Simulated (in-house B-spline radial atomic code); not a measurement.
**At²⁺: excited configurations**

How much energy does it take to promote electrons of At²⁺ to other shells? Each configuration is solved by itself and compared with the reference.

Method: scalar-relativistic (spin-free one-electron X2C) TPSSh, spin-polarised, spherical density, exact exchange averaged over the configuration, Fermi nucleus, basis-set limit. Code: in-house B-spline radial atomic code version 1.

## (1) The system

```
element       : astatine (Z = 85)
charge        : +2
electrons     : 83
configuration : [Xe] 4f14 5d10 6s2 6p3
Hamiltonian   : scalar-relativistic (X2C)
nucleus       : Fermi, rms radius 5.539 fm
```

The outer shells:

[Xe] 4f14 5d10 6s2 6p3
```
[Xe] core
4f [↑↓][↑↓][↑↓][↑↓][↑↓][↑↓][↑↓]
5d [↑↓][↑↓][↑↓][↑↓][↑↓]
6s [↑↓]
6p [↑ ][↑ ][↑ ]
```

Where spins are not typed, each open shell is filled with up spins first.

## (2) Reference run

The run's settings:

```ini
Z = 85
electrons = 83.0
configuration = [Xe] 4f14 5d10 6s2 6p3
hamiltonian = x2c
method = tpssh
spin_polarised = True
nucleus = fermi
rms_radius = 5.539118752509976
mass_number = 210
atomic_mass = 209.987147423
speed_of_light = 137.035999084
exact_exchange = averaged over the configuration
```

On the command line:

```sh
> python run_scf.py task.json out
```

task.json lists these runs, among others, and the program works through them in turn.

From the run's result record (rounded, not every field):

```text
{
  "status": "converged",
  "scf [iteration, energy, orbital gradient]": [
    [1, -22871.9024262, 0.148],
    [2, -22871.9093286, 0.00214],
    [3, -22871.9093547, 0.000711],
    [4, -22871.9093557, 0.000318],
    [5, -22871.909356, 3.89e-05],
    [6, -22871.9093561, 3.3e-06],
    [7, -22871.9093561, 1.57e-06],
    [8, -22871.9093561, 3.5e-07]
  ],
  "energy [hartree]": {"total": -22871.909356, "kinetic": 26999.8732151, "nuclear": -58158.2066293, "coulomb": 8706.1417699, "exact_exchange": -41.4235769427, "xc": -378.294134838},
  "orbitals [hartree, bohr; first row names the columns]": [
    ["name", "occ", "eps", "<r>", "<r^2>", "<1/r>", "r_max"],
    ["1s up", 1.0, -3514.59, 0.014394, 0.00029548, 121.2, 0.0082676],
    ["1s down", 1.0, -3514.587, 0.014394, 0.00029548, 121.2, 0.0082676],
    ["2s up", 1.0, -638.15459, 0.063355, 0.0048235, 28.697, 0.054101],
    ["2s down", 1.0, -638.15375, 0.063355, 0.0048235, 28.697, 0.054101],
    ["2p up", 3.0, -546.08992, 0.058093, 0.0041481, 22.306, 0.044783],
    ["2p down", 3.0, -546.08788, 0.058093, 0.0041481, 22.306, 0.044784],
    ["3s up", 1.0, -156.61704, 0.16521, 0.03138, 10.234, 0.15335],
    ["3s down", 1.0, -156.61539, 0.16521, 0.03138, 10.234, 0.15335],
    ["3p up", 3.0, -130.28516, 0.1674, 0.032624, 8.561, 0.15364],
    ["3p down", 3.0, -130.28306, 0.1674, 0.032624, 8.5609, 0.15364],
    ["3d up", 5.0, -103.15983, 0.15278, 0.027316, 7.8435, 0.12561],
    ["3d down", 5.0, -103.1582, 0.15278, 0.027316, 7.8435, 0.12561],
    ["4s up", 1.0, -37.632531, 0.36321, 0.14902, 4.2784, 0.34402],
    ["4s down", 1.0, -37.629738, 0.36322, 0.14902, 4.2782, 0.34403],
    ["4p up", 3.0, -28.933472, 0.387, 0.17029, 3.6712, 0.36287],
    ["4p down", 3.0, -28.930442, 0.38699, 0.17028, 3.6711, 0.36289],
    ["4d up", 5.0, -18.814589, 0.40642, 0.19051, 3.2634, 0.36882],
    ["4d down", 5.0, -18.8116, 0.40638, 0.19047, 3.2637, 0.36882],
    ["5s up", 1.0, -7.6464552, 0.79162, 0.70126, 1.7876, 0.73865],
    ["5s down", 1.0, -7.6366448, 0.79193, 0.70173, 1.7866, 0.7389],
    ["5p up", 3.0, -5.1188214, 0.89407, 0.89941, 1.5087, 0.81842],
    ["5p down", 3.0, -5.109948, 0.89373, 0.89814, 1.5084, 0.81895],
    ["4f up", 7.0, -7.944828, 0.41801, 0.20739, 2.8808, 0.32798],
    ["4f down", 7.0, -7.9412906, 0.41794, 0.20731, 2.8812, 0.32798],
    ["5d up", 5.0, -2.2010741, 1.1231, 1.4482, 1.1705, 0.96411],
    ["5d down", 5.0, -2.1837079, 1.1127, 1.4169, 1.1792, 0.96273],
    ["6s up", 1.0, -1.4309895, 1.9066, 4.0615, 0.683, 1.7135],
    ["6s down", 1.0, -1.3265119, 1.8875, 3.9961, 0.6959, 1.6879],
    ["6p up", 3.0, -0.90704841, 2.3334, 6.1, 0.54271, 2.0694]
  ],
  "sum_r [bohr^k]": {"-1": 714.8311, "1": 45.25085, "2": 54.17281}
}
```

Run time: 0.42 s. Hardware: 1 thread, shared host.

Meta-GGA runs start from a PBE run whose iterations are not counted.

## (3) Configuration [Xe] 4f13 5d10 6s2 6p3 7s1

Changes to the settings of step 2:

```diff
@@ -2,3 +2,3 @@
 electrons = 83.0
-configuration = [Xe] 4f14 5d10 6s2 6p3
+configuration = [Xe] 4f13 5d10 6s2 6p3 7s1
 hamiltonian = x2c
```

From the record:

```text
{
  "status": "converged",
  "scf [iteration, energy, orbital gradient]": [
    [1, -22864.0472696, 0.148],
    [2, -22864.054034, 0.00215],
    [3, -22864.054079, 0.000664],
    [4, -22864.0540802, 0.000296],
    [5, -22864.0540806, 4.52e-05],
    [6, -22864.0540807, 1.26e-05],
    [7, -22864.0540807, 2.62e-06],
    [8, -22864.0540807, 2.29e-07]
  ],
  "energy [hartree]": {"total": -22864.0540807, "kinetic": 26994.1628633, "nuclear": -58073.5683731, "coulomb": 8633.39481531, "exact_exchange": -41.1530870027, "xc": -376.890299213},
  "orbitals [hartree, bohr; first row names the columns]": [
    ["name", "occ", "eps", "<r>"],
    ["1s up", 1.0, -3515.6077, 0.014394],
    ["1s down", 1.0, -3515.6035, 0.014394],
    ["2s up", 1.0, -639.24093, 0.063359],
    ["2s down", 1.0, -639.2386, 0.063359],
    ["2p up", 3.0, -547.16888, 0.058097],
    ["2p down", 3.0, -547.16521, 0.058097],
    ["3s up", 1.0, -157.80751, 0.16522],
    ["3s down", 1.0, -157.7713, 0.1652],
    ["3p up", 3.0, -131.47463, 0.16741],
    ["3p down", 3.0, -131.43455, 0.16738],
    ["3d up", 5.0, -104.34211, 0.1528],
    ["3d down", 5.0, -104.30742, 0.15276],
    ["4s up", 1.0, -38.690215, 0.36227],
    ["4s down", 1.0, -38.623813, 0.36234],
    ["4p up", 3.0, -29.957738, 0.38559],
    ["4p down", 3.0, -29.89273, 0.38568],
    ["4d up", 5.0, -19.813755, 0.40397],
    ["4d down", 5.0, -19.746053, 0.40413],
    ["5s up", 1.0, -8.2416783, 0.78124],
    ["5s down", 1.0, -8.2117335, 0.78237],
    ["5p up", 3.0, -5.6484902, 0.87805],
    ["5p down", 3.0, -5.6250452, 0.87852],
    ["4f up", 7.0, -8.9485163, 0.41186],
    ["4f down", 6.0, -8.8836294, 0.41229],
    ["5d up", 5.0, -2.6302681, 1.0812],
    ["5d down", 5.0, -2.6028027, 1.0736],
    ["6s up", 1.0, -1.666009, 1.818],
    ["6s down", 1.0, -1.5477957, 1.8033],
    ["6p up", 3.0, -1.0839871, 2.198],
    ["7s up", 1.0, -0.50195479, 4.0693]
  ],
  "sum_r [bohr^k]": {"-1": 713.8396, "1": 47.6945, "2": 68.12963},
  "energy_minus_base [hartree]": 7.85527539
}
```

Run time: 0.38 s. Hardware: 1 thread, shared host.

energy_minus_base is the energy less that of the reference run.

## (4) Configuration [Xe] 4f13 5d10 6s2 6p3 7d1

Changes to the settings of step 3:

```diff
@@ -2,3 +2,3 @@
 electrons = 83.0
-configuration = [Xe] 4f13 5d10 6s2 6p3 7s1
+configuration = [Xe] 4f13 5d10 6s2 6p3 7d1
 hamiltonian = x2c
```

From the record:

```text
{
  "status": "converged",
  "scf [iteration, energy, orbital gradient]": [
    [1, -22863.7715132, 0.148],
    [2, -22863.7785229, 0.00214],
    [3, -22863.778566, 0.000673],
    [4, -22863.77857, 0.000296],
    [5, -22863.7785724, 3.59e-05],
    [6, -22863.7785727, 1.38e-05],
    [7, -22863.7785727, 4.82e-06],
    [8, -22863.7785727, 7.4e-07]
  ],
  "energy [hartree]": {"total": -22863.7785727, "kinetic": 26993.7451327, "nuclear": -58065.3207021, "coulomb": 8625.77373817, "exact_exchange": -41.1404149708, "xc": -376.836326513},
  "orbitals [hartree, bohr; first row names the columns]": [
    ["name", "occ", "eps", "<r>"],
    ["1s up", 1.0, -3515.7018, 0.014394],
    ["1s down", 1.0, -3515.6981, 0.014394],
    ["2s up", 1.0, -639.33378, 0.063359],
    ["2s down", 1.0, -639.3316, 0.063359],
    ["2p up", 3.0, -547.26183, 0.058097],
    ["2p down", 3.0, -547.25819, 0.058097],
    ["3s up", 1.0, -157.90026, 0.16522],
    ["3s down", 1.0, -157.86428, 0.1652],
    ["3p up", 3.0, -131.56749, 0.16741],
    ["3p down", 3.0, -131.52751, 0.16738],
    ["3d up", 5.0, -104.43497, 0.1528],
    ["3d down", 5.0, -104.4003, 0.15276],
    ["4s up", 1.0, -38.782867, 0.36227],
    ["4s down", 1.0, -38.716736, 0.36233],
    ["4p up", 3.0, -30.050461, 0.38559],
    ["4p down", 3.0, -29.985631, 0.38568],
    ["4d up", 5.0, -19.906425, 0.40397],
    ["4d down", 5.0, -19.838916, 0.40412],
    ["5s up", 1.0, -8.3338125, 0.78121],
    ["5s down", 1.0, -8.3040736, 0.78235],
    ["5p up", 3.0, -5.7404668, 0.87783],
    ["5p down", 3.0, -5.7172335, 0.87845],
    ["4f up", 7.0, -9.0411453, 0.41185],
    ["4f down", 6.0, -8.9764757, 0.41229],
    ["5d up", 5.0, -2.7208201, 1.0807],
    ["5d down", 5.0, -2.6944036, 1.0732],
    ["6s up", 1.0, -1.7531627, 1.8143],
    ["6s down", 1.0, -1.6355958, 1.7991],
    ["6p up", 3.0, -1.1673513, 2.1686],
    ["7d up", 1.0, -0.26034329, 6.8605]
  ],
  "sum_r [bohr^k]": {"-1": 713.7417, "1": 50.38398, "2": 101.3212},
  "energy_minus_base [hartree]": 8.13078335
}
```

Run time: 0.39 s. Hardware: 1 thread, shared host.

Radial density 4πr²n(r) and radial functions P(r) = rR(r):

| r (bohr) | 4πr²n | 4f down | 7d up |
| --- | --- | --- | --- |
| 0.00214 | 56.20 | 0.0000 | 0.0000 |
| 0.00350 | 86.51 | 0.0000 | 0.0001 |
| 0.00572 | 115.9 | 0.0000 | 0.0003 |
| 0.00934 | 126.0 | 0.0002 | 0.0010 |
| 0.0153 | 110.1 | 0.0011 | 0.0033 |
| 0.0249 | 113.7 | 0.0060 | 0.0102 |
| 0.0407 | 158.9 | 0.0299 | 0.0269 |
| 0.0665 | 139.6 | 0.1281 | 0.0539 |
| 0.109 | 143.6 | 0.4373 | 0.0621 |
| 0.177 | 120.0 | 1.0426 | -0.0048 |
| 0.290 | 99.04 | 1.5925 | -0.0920 |
| 0.473 | 64.10 | 1.3408 | -0.0004 |
| 0.773 | 30.21 | 0.5444 | 0.1507 |
| 1.26 | 12.81 | 0.0855 | 0.0122 |
| 2.06 | 3.898 | 0.0034 | -0.2525 |
| 3.37 | 0.4359 | 0.0000 | -0.0993 |
| 5.51 | 0.1574 | 0.0000 | 0.3926 |
| 9.00 | 0.1045 | 0.0000 | 0.3232 |
| 14.7 | 0.0008173 | 0.0000 | 0.0286 |
| 24.0 | 1.074e-08 | 0.0000 | -0.0001 |

On the record's full grid the radial density has clear maxima near r = 0.0093, 0.052, 0.14, 0.37, 7.0 bohr.

X-ray form factor of the spherical density:

| sinθ/λ (1/Å) | f (electrons) |
| --- | --- |
| 0 | 83.000 |
| 0.1 | 78.617 |
| 0.2 | 71.249 |
| 0.3 | 63.408 |
| 0.4 | 56.573 |
| 0.6 | 45.646 |
| 0.8 | 37.723 |
| 1 | 31.754 |
| 1.4 | 22.973 |
| 1.8 | 17.609 |
| 2.5 | 13.238 |
| 4 | 7.516 |
| 6 | 4.654 |

(Part 1 of 2 ends here.)
